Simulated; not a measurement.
# Ni (diamond type): a single-point run

The task is a single-point run on Ni (diamond type). The structure is shown as the input types it.

Computed with an electronic-structure code (Kohn-Sham DFT, with the functional, basis and potentials that each input names, unless a step's input says otherwise).

1 further run of the same task is left out (it didn't finish). Runs told in other sessions of the task aren't counted.

## (1) The structure to begin with

It takes space group Fd-3m (No. 227, cubic). Conventional cell: a = 3.691 Å, b = 3.691 Å, c = 3.691 Å, α = 90.00°, β = 90.00°, γ = 90.00°. Ni (site symmetry -43m) is surrounded by 4 Ni at 1.60 Å.

Structure file:

```xyz
2
Lattice="0.0000 1.8455 1.8455 1.8455 0.0000 1.8455 1.8455 1.8455 0.0000" Properties=species:S:1:pos:R:3 pbc="T T T"
Ni   -0.4614   -0.4614   -0.4614
Ni    0.4614    0.4614    0.4614
```

## (2) Input and run

File input.yaml:

```yaml
crystal:
  lattice:
    - [0.0, 1.8454967478, 1.8454967478]
    - [1.8454967478, 0.0, 1.8454967478]
    - [1.8454967478, 1.8454967478, 0.0]
  atoms:
    - { symbol: Ni, position: [-0.125, -0.125, -0.125], spin: 1.0, spin_axis: [0, 0, 1] }
    - { symbol: Ni, position: [0.125, 0.125, 0.125], spin: 1.0, spin_axis: [0, 0, 1] }
magnetization:
  noncollinear: true
  spin_orbit: true
kpoints:
  mp_grid: { grid: [14, 14, 14] }
scf:
  occupations: { method: fermi_dirac, width: 0.08 }
  mixing: { algorithm: msr1, beta: 0.2, ndim: 16 }
hamiltonian:
  xc: pbesol
  pseudopotentials: { kind: paw_fr }
output:
  forces: true
  stress: true
  eigenvalues: true
```

Launch:

```
> dft run input.yaml --threads 1 --pin off --max-ram 3072MiB --backend cpu --events-out ev --progress --plain --runs-dir out
```

What it wrote:

```text
Warning: output.stress: scf.convergence.dr2_threshold = 1e-7 eV (the SCF's general default) is looser than the 2e-10 eV advised for a printed stress (1e-10 eV for each atom of the cell: 2). What an SCF threshold leaves in a stress goes as its square root, and in the free energy as the threshold itself, and one threshold admits the most on a small cell: of the crystals measured, under no hybrid functional and no lock of the moments, on runs that ended without the residual-converged pass, on stresses that held no estimate of that error, the worst erred by over 100 MPa in a component at 1e-7 eV an atom and by under 5 at 1e-10. Set scf.convergence.dr2_threshold to 2e-10 eV or tighter. The threshold is an SCF's pass mark: one that does not reach it within its budget of iterations ends unconverged, or closes short of it on a stop that the run arms, and scf.convergence.dr2_threshold's page says what that costs each kind of run
Engine: dft
Pseudopotentials: kind: paw_fr
Pseudopotential: Ni, paw_fr, valence charge 18, recommended cutoff 420 eV (normal)#standard-fr
Functional definition: PBEsol
  exchange = pbesol_x
  correlation = pbesol_c
Crystal: 2 atoms, lattice volume = 12.571 Å³
Basis set: ecut = 420 eV, 259 PW (Γ), exchange–correlation on 36×36×36 points (8 copies of the dense FFT grid, shifted against one another)
Bands: 44, of which v1, the nominal top of the filled ones, is band 36 counted from 1 (35 counted from 0)
Symmetry: 8 space group operations + 8 with time reversal
Magnetic group: BNS 141.557 (UNI 1217), of the structure as read, at distance tolerance 2.3e-5 Å
k-points: 244 of 2744 (time reversal used)
Projection manifold: j_resolved (fully-relativistic pseudo-atomic orbitals)
Non-local potential: Ni, projectors of the file, l = 0: 3, l = 1: 4, l = 2: 6, l = 3: 2
PAW form: soft (Blöchl's): semilocal exchange-correlation on the pseudo side does not see the compensation charge
PAW frozen core: Ni, regenerated for the run's functional, and the local potential with it (the file was generated under x = pbe(κ = 0.804, μ = 0.2195149727645171), c = pbe(β = 0.06672455060314922))
PAW one-centre angular grid: Ni, 590 points (default); XC on 64 Gauss nodes
Initial density: superposition of atomic densities (chi_scale 0.1, normalization cell)
Starting moments: Σ|m| = 2 μB on 2 of 2 sites
Initial wavefunctions: pseudopotential atomic-orbital guess
Functional: x = pbesol(κ = 0.804, μ = 0.12345679012345678), c = pbesol(β = 0.046)
SCF iter   1: F=—  HF=-11588.186584 eV  |F-HF|=—  |Δ(HF+E_count)|=         —  Δρ=2.12e-1  dr2=2.86e0  dr2_m=2.50e-1  ethr=3.10e-3  |M|=1.25e0 ∫|m|=1.25e0 μB  |m|>n=0.0e0 m-floor=0.0e0 τ_xc=0.0e0 mc-row=0.0e0  β_m=0.20  ⟨swp⟩=7.4  Hψ=57180  notcnv=0  defer=123
preconditioner: auto → none  [metal: Δε(μ)=0.005 eV  Ē_g=14.578 eV  σ=0.080 eV  W_gap=0.02  n_scr=8 (ndim 16)  ℏωp=46.8 eV  f_vac=0.000  D(μ)=1.77/eV (n_scr^D=26)  sad-step TF]
SCF iter   2: F=—  HF=-11587.927304 eV  |F-HF|=—  |Δ(HF+E_count)|=   2.59e-1  Δρ=1.31e-1  dr2=1.19e0  dr2_m=2.41e-1  ethr=3.10e-3  |M|=1.15e0 ∫|m|=1.16e0 μB  |m|>n=0.0e0 m-floor=0.0e0 τ_xc=1.6e-5 mc-row=0.0e0  β_m=0.20  ⟨swp⟩=3.1  Hψ=18852  notcnv=0  defer=466
SCF iter   3: F=—  HF=-11588.054735 eV  |F-HF|=—  |Δ(HF+E_count)|=   1.27e-1  Δρ=9.76e-2  dr2=8.97e-2  dr2_m=2.74e-1  ethr=3.10e-3  |M|=1.04e0 ∫|m|=1.05e0 μB  |m|>n=0.0e0 m-floor=0.0e0 τ_xc=2.4e-5 mc-row=0.0e0  β_m=0.20  ⟨swp⟩=3.6  Hψ=19829  notcnv=0  defer=467
SCF iter   4: F=—  HF=-11588.047056 eV  |F-HF|=—  |Δ(HF+E_count)|=   7.68e-3  Δρ=8.97e-2  dr2=2.98e-3  dr2_m=2.32e-1  ethr=2.49e-4  |M|=9.86e-1 ∫|m|=9.96e-1 μB  |m|>n=0.0e0 m-floor=0.0e0 τ_xc=2.7e-5 mc-row=0.0e0  β_m=0.20  ⟨swp⟩=2.9  Hψ=22655  notcnv=0  defer=474
SCF iter   5: F=—  HF=-11588.051386 eV  |F-HF|=—  |Δ(HF+E_count)|=   4.33e-3  Δρ=8.17e-2  dr2=6.83e-4  dr2_m=1.93e-1  ethr=8.27e-6  |M|=9.39e-1 ∫|m|=9.51e-1 μB  |m|>n=0.0e0 m-floor=0.0e0 τ_xc=2.8e-5 mc-row=0.0e0  β_m=0.20  ⟨swp⟩=2.5  Hψ=21662  notcnv=0  defer=477
SCF iter   6: F=—  HF=-11588.070014 eV  |F-HF|=—  |Δ(HF+E_count)|=   1.86e-2  Δρ=7.60e-2  dr2=9.84e-6  dr2_m=1.66e-1  ethr=1.90e-6  |M|=8.90e-1 ∫|m|=9.04e-1 μB  |m|>n=0.0e0 m-floor=0.0e0 τ_xc=2.7e-5 mc-row=0.0e0  β_m=0.20  ⟨swp⟩=3.4  Hψ=26492  notcnv=0  defer=477
SCF iter   7: F=—  HF=-11588.079419 eV  |F-HF|=—  |Δ(HF+E_count)|=   9.41e-3  Δρ=7.14e-2  dr2=1.97e-4  dr2_m=1.47e-1  ethr=2.73e-8  |M|=8.42e-1 ∫|m|=8.58e-1 μB  |m|>n=0.0e0 m-floor=0.0e0 τ_xc=2.5e-5 mc-row=0.0e0  β_m=0.20  ⟨swp⟩=3.5  Hψ=28161  notcnv=0  defer=477
SCF iter   8: F=—  HF=-11588.087384 eV  |F-HF|=—  |Δ(HF+E_count)|=   7.96e-3  Δρ=6.68e-2  dr2=4.97e-6  dr2_m=1.29e-1  ethr=2.73e-8  |M|=7.99e-1 ∫|m|=8.16e-1 μB  |m|>n=0.0e0 m-floor=0.0e0 τ_xc=2.3e-5 mc-row=0.0e0  β_m=0.20  ⟨swp⟩=3.3  Hψ=24123  notcnv=0  defer=477
SCF iter   9: F=—  HF=-11588.093601 eV  |F-HF|=—  |Δ(HF+E_count)|=   6.22e-3  Δρ=6.28e-2  dr2=4.42e-6  dr2_m=1.14e-1  ethr=1.38e-8  |M|=7.57e-1 ∫|m|=7.76e-1 μB  |m|>n=0.0e0 m-floor=0.0e0 τ_xc=2.0e-5 mc-row=0.0e0  β_m=0.20  ⟨swp⟩=3.6  Hψ=28612  notcnv=0  defer=477
SCF iter  10: F=—  HF=-11588.098771 eV  |F-HF|=—  |Δ(HF+E_count)|=   5.17e-3  Δρ=5.92e-2  dr2=2.48e-5  dr2_m=1.01e-1  ethr=1.23e-8  |M|=7.19e-1 ∫|m|=7.38e-1 μB  |m|>n=0.0e0 m-floor=0.0e0 τ_xc=1.8e-5 mc-row=0.0e0  β_m=0.20  ⟨swp⟩=3.0  Hψ=23777  notcnv=0  defer=477
[... 2 lines left out ...]
SCF iter  13: F=—  HF=-11588.110334 eV  |F-HF|=—  |Δ(HF+E_count)|=   3.33e-3  Δρ=4.97e-2  dr2=6.25e-6  dr2_m=7.12e-2  ethr=3.88e-9  |M|=6.16e-1 ∫|m|=6.36e-1 μB  |m|>n=0.0e0 m-floor=0.0e0 τ_xc=1.3e-5 mc-row=0.0e0  β_m=0.20  ⟨swp⟩=3.7  Hψ=28842  notcnv=0  defer=471
Mixer restart at iter 13: flushing history
spin-set hold released at iteration 13 (site moments contracting): the magnetisation degrees of freedom join the quasi-Newton model from the next iteration; the mixer history was flushed
SCF iter  14: F=—  HF=-11588.113269 eV  |F-HF|=—  |Δ(HF+E_count)|=   2.93e-3  Δρ=4.70e-2  dr2=9.96e-6  dr2_m=6.38e-2  ethr=3.88e-9  |M|=5.85e-1 ∫|m|=6.06e-1 μB  |m|>n=0.0e0 m-floor=0.0e0 τ_xc=1.1e-5 mc-row=0.0e0  β_m=0.17  ⟨swp⟩=3.9  Hψ=28997  notcnv=0  defer=471
SCF iter  15: F=—  HF=-11588.125239 eV  |F-HF|=—  |Δ(HF+E_count)|=   1.20e-2  Δρ=3.43e-2  dr2=1.24e-5  dr2_m=3.40e-2  ethr=3.88e-9  |M|=4.32e-1 ∫|m|=4.50e-1 μB  |m|>n=0.0e0 m-floor=0.0e0 τ_xc=5.7e-6 mc-row=0.0e0  β_m=0.25  ⟨swp⟩=5.4  Hψ=40674  notcnv=0  defer=471
SCF iter  16: F=—  HF=-11588.135001 eV  |F-HF|=—  |Δ(HF+E_count)|=   9.76e-3  Δρ=1.87e-2  dr2=2.39e-4  dr2_m=1.01e-2  ethr=3.88e-9  |M|=2.28e-1 ∫|m|=2.45e-1 μB  |m|>n=0.0e0 m-floor=0.0e0 τ_xc=3.7e-6 mc-row=0.0e0  β_m=0.57  ⟨swp⟩=5.4  Hψ=42341  notcnv=0  defer=478
SCF iter  17: F=—  HF=-11588.139096 eV  |F-HF|=—  |Δ(HF+E_count)|=   4.09e-3  Δρ=3.09e-3  dr2=1.09e-5  dr2_m=2.76e-4  ethr=3.88e-9  |M|=1.74e-2 ∫|m|=2.55e-2 μB  |m|>n=0.0e0 m-floor=0.0e0 τ_xc=2.5e-6 mc-row=0.0e0  β_m=0.74  ⟨swp⟩=5.5  Hψ=45217  notcnv=0  defer=496
SCF iter  18: F=—  HF=-11588.139440 eV  |F-HF|=—  |Δ(HF+E_count)|=   3.44e-4  Δρ=1.10e-3  dr2=7.68e-5  dr2_m=9.86e-6  ethr=3.88e-9  |M|=3.22e-3 ∫|m|=4.80e-3 μB  |m|>n=0.0e0 m-floor=0.0e0 τ_xc=1.1e-7 mc-row=0.0e0  β_m=0.73  ⟨swp⟩=4.3  Hψ=32441  notcnv=0  defer=496
SCF iter  19: F=—  HF=-11588.139426 eV  |F-HF|=—  |Δ(HF+E_count)|=   1.46e-5  Δρ=7.33e-4  dr2=3.34e-5  dr2_m=9.64e-7  ethr=3.88e-9  |M|=1.45e-3 ∫|m|=1.75e-3 μB  |m|>n=0.0e0 m-floor=0.0e0 τ_xc=5.9e-9 mc-row=0.0e0  β_m=0.61  ⟨swp⟩=4.3  Hψ=32184  notcnv=0  defer=497
SCF iter  20: F=—  HF=-11588.139417 eV  |F-HF|=—  |Δ(HF+E_count)|=   8.48e-6  Δρ=2.70e-4  dr2=4.59e-6  dr2_m=2.12e-7  ethr=3.88e-9  |M|=5.68e-4 ∫|m|=7.18e-4 μB  |m|>n=0.0e0 m-floor=0.0e0 τ_xc=1.6e-9 mc-row=0.0e0  β_m=0.80  ⟨swp⟩=3.0  Hψ=23057  notcnv=0  defer=497
SCF iter  21: F=—  HF=-11588.139416 eV  |F-HF|=—  |Δ(HF+E_count)|=   1.08e-6  Δρ=6.30e-5  dr2=2.42e-7  dr2_m=9.25e-9  ethr=3.88e-9  |M|=8.10e-5 ∫|m|=1.12e-4 μB  |m|>n=0.0e0 m-floor=0.0e0 τ_xc=7.9e-11 mc-row=0.0e0  β_m=0.90  ⟨swp⟩=2.2  Hψ=18581  notcnv=0  defer=497
```

Wall time 2.2 min (1 thread of Arm Neoverse V1, shared host).

How the SCF residual went. The quantity is the density residual dr2, in eV.

| cycle | residual |
| --- | --- |
| 1 | 2.86 |
| 3 | 0.0897 |
| 5 | 6.8e-4 |
| 6 | 9.8e-6 |
| 8 | 5.0e-6 |
| 10 | 2.5e-5 |
| 12 | 1.4e-6 |
| 14 | 1.0e-5 |
| 16 | 2.4e-4 |
| 17 | 1.1e-5 |
| 19 | 3.3e-5 |
| 21 | 2.4e-7 |

## (3) What went wrong

The time limit ended the SCF at cycle 21, unconverged. Nothing that it prints is a result.

The size of the job: 2 atoms, 44 bands, 21 SCF cycles over all loops.

The cure: restart with a longer limit.

## (4) Outcome

| quantity | value |
| --- | --- |
| ending | out of time, 21 SCF cycles |
| cause | time limit |

What this shows: The run has to be repeated with the fault mended.
